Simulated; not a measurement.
# FeBrO (element-swapped structure): how the settings move a single-point run

How sensitive is a single-point run of FeBrO (element-swapped structure) to its settings? A reference run comes first, then three runs with altered input.

Program: an electronic-structure code. Level of theory: reference: DFT r2SCAN, plane waves, PAW, scalar-relativistic, no spin polarisation. These are calculated values, not measurements.

1 further run of the same task is left out (set aside as unsound or not needed).

## (1) The starting structure

It takes space group Pmmn (No. 59, orthorhombic). The conventional cell has a = 3.440 Å, b = 3.909 Å, c = 7.975 Å, α = 90.00°, β = 90.00°, γ = 90.00°. Fe (site symmetry mm2) has 4 O at 1.96 to 2.24 Å and 2 Br at 2.39 Å as nearest neighbours. Br (site symmetry mm2) is surrounded by 2 Fe at 2.39 Å. O (site symmetry mm2) is surrounded by 4 Fe at 1.96 to 2.24 Å.

Structure file:

```
Fe Br O
1.0
     3.90911    0.00000    0.00000
     0.00000    7.97458    0.00000
     0.00000    0.00000    3.44001
Fe Br O
2 2 2
Direct
  0.00000 0.09700 0.50000
  0.50000 0.90300 0.00000
  0.00000 0.30500 0.00000
  0.50000 0.69500 0.50000
  0.00000 0.91700 0.00000
  0.50000 0.08300 0.50000
```

## (2) The reference run

Contents of input.yaml:

```yaml
crystal:
  lattice:
    - [3.909108, 0.0, 0.0]
    - [0.0, 7.974581, 0.0]
    - [0.0, 0.0, 3.440015]
  atoms:
    - { symbol: Fe, position: [0.0, 0.097, 0.5] }
    - { symbol: Fe, position: [0.5, 0.903, 0.0] }
    - { symbol: Br, position: [0.0, 0.305, 0.0] }
    - { symbol: Br, position: [0.5, 0.695, 0.5] }
    - { symbol: O, position: [0.0, 0.917, 0.0] }
    - { symbol: O, position: [0.5, 0.083, 0.5] }
  symmetry: { tolerance: 0.0003 }
kpoints:
  mp_grid: { grid: [5, 3, 5], shift: [0, 0, 0] }
magnetization:
  spin_polarized: false
scf:
  occupations: { method: cold, width: 0.0147 }
hamiltonian:
  pseudopotentials: { kind: paw }
  xc: r2scan
basis:
  ecutwfc: 500
output:
  forces: true
  stress: true
  eigenvalues: true
  write_density: true
  write_potential: true
  elf: true
  volumetric_format: npy
```

Started as:

```
$ dft run input.yaml --threads 1 --pin off --max-ram 2560MiB --backend cpu --events-out ev --progress --plain --runs-dir out
```

## (3) Variant: symmetry.detect false, mp_grid.grid [8, 4, 8], tolerance left out

input.yaml, as its differences from that of step 2:

```diff
@@ -12,5 +12,5 @@
     - { symbol: O, position: [0.5, 0.083, 0.5] }
-  symmetry: { tolerance: 0.0003 }
+  symmetry: { detect: false }
 kpoints:
-  mp_grid: { grid: [5, 3, 5], shift: [0, 0, 0] }
+  mp_grid: { grid: [8, 4, 8], shift: [0, 0, 0] }
 magnetization:
```

## (4) Variant: occupations.method tetrahedron_uncorrected, xc lda, dispersion d3bj, width left out

input.yaml, as its differences from that of step 2:

```diff
@@ -18,6 +18,7 @@
 scf:
-  occupations: { method: cold, width: 0.0147 }
+  occupations: { method: tetrahedron_uncorrected }
 hamiltonian:
   pseudopotentials: { kind: paw }
-  xc: r2scan
+  xc: lda
+  dispersion: d3bj
 basis:
@@ -28,5 +29 @@
   eigenvalues: true
-  write_density: true
-  write_potential: true
-  elf: true
-  volumetric_format: npy
```

## (5) Changed: mp_grid.grid [3, 2, 3], hubbard.sites [{species: Fe, l: d, u_eff: 1.0}], hubbard.double_counting fll, dispersion d4

input.yaml, as its differences from that of step 2:

```diff
@@ -14,3 +14,3 @@
 kpoints:
-  mp_grid: { grid: [5, 3, 5], shift: [0, 0, 0] }
+  mp_grid: { grid: [3, 2, 3], shift: [0, 0, 0] }
 magnetization:
@@ -22,2 +22,4 @@
   xc: r2scan
+  hubbard: { sites: [{ species: Fe, l: d, u_eff: 1.0 }], double_counting: fll }
+  dispersion: d4
 basis:
@@ -28,5 +30 @@
   eigenvalues: true
-  write_density: true
-  write_potential: true
-  elf: true
-  volumetric_format: npy
```

What does the calculation give? Wanted: for each run, ending; energy change; pressure; gap; force.

**Answer**, as computed:

| run | ending | energy change | pressure (GPa) | gap (eV) | force (eV/Å) | cycles | time |
| --- | --- | --- | --- | --- | --- | --- | --- |
| reference | converged | 0 | -12.4 | 0.00 | 1.96 | 13 | 8.7 s |
| 1: symmetry.detect false, mp_grid.grid [8, 4, 8], tolerance left out | converged | -3.0 meV/atom | -12.4 | 0.00 | 1.93 | 17 | 82 s |
| 2: occupations.method tetrahedron_uncorrected, xc lda, dispersion d3bj, width left out | converged | not comparable | -19.3 | 0.00 | 2.14 | 11 | 3.4 s |
| 3: mp_grid.grid [3, 2, 3], hubbard.sites [{species: Fe, l: d, u_eff: 1.0}], hubbard.double_counting fll, dispersion d4 | converged | +167.0 meV/atom (U changed: no physical gain or loss) (offset of the dispersion model) | -12.0 | 0.08 | 2.25 | 20 | 9.7 s |

Times don't compare one to one where runs were asked for different outputs or read a saved state (see the inputs); cycles may leave out searches for a lower state.

Residual by cycle in the longest SCF loop of each run; runs are numbered as in the table. The quantity is the density residual dr2, in eV.

```csv
cycle,reference,run 1,run 2,run 3
1,0.725,0.727,0.205,307
3,0.322,0.126,0.0366,50.7
4,0.169,0.0552,0.00378,2.04
6,0.0416,0.00151,1.1e-4,2.4
8,0.00564,9.0e-5,3.1e-6,0.142
10,1.2e-5,8.0e-6,7.1e-7,0.0051
11,2.8e-6,3.4e-6,9.1e-8,9.9e-4
13,3.3e-8,2.4e-6,-,5.1e-5
15,-,1.1e-6,-,1.6e-6
17,-,5.9e-8,-,1.8e-7
18,-,-,-,5.2e-9
20,-,-,-,1.6e-9
```

«symmetry.detect false, mp_grid.grid [8, 4, 8], tolerance left out» moves the energy by -3.0 meV/atom. A changed U is a change of model: its shifts are not errors of convergence. The structure is not at rest: the sound run finds -12 GPa, so these are no properties of the relaxed crystal. The reference leaves spin out although Fe can carry a moment, so its state need not be the lowest.

Caveats on the reference run: its mesh is coarse for a cell with so small a gap or none; the structure is made up and not relaxed.

Cost: 4 timed runs behind this (inputs of 6 atoms) took 3.4 to 82 s of wall time each, on one thread of Intel Xeon 6975P-C (Granite Rapids). The hosts were shared with other jobs. The program was a development build.
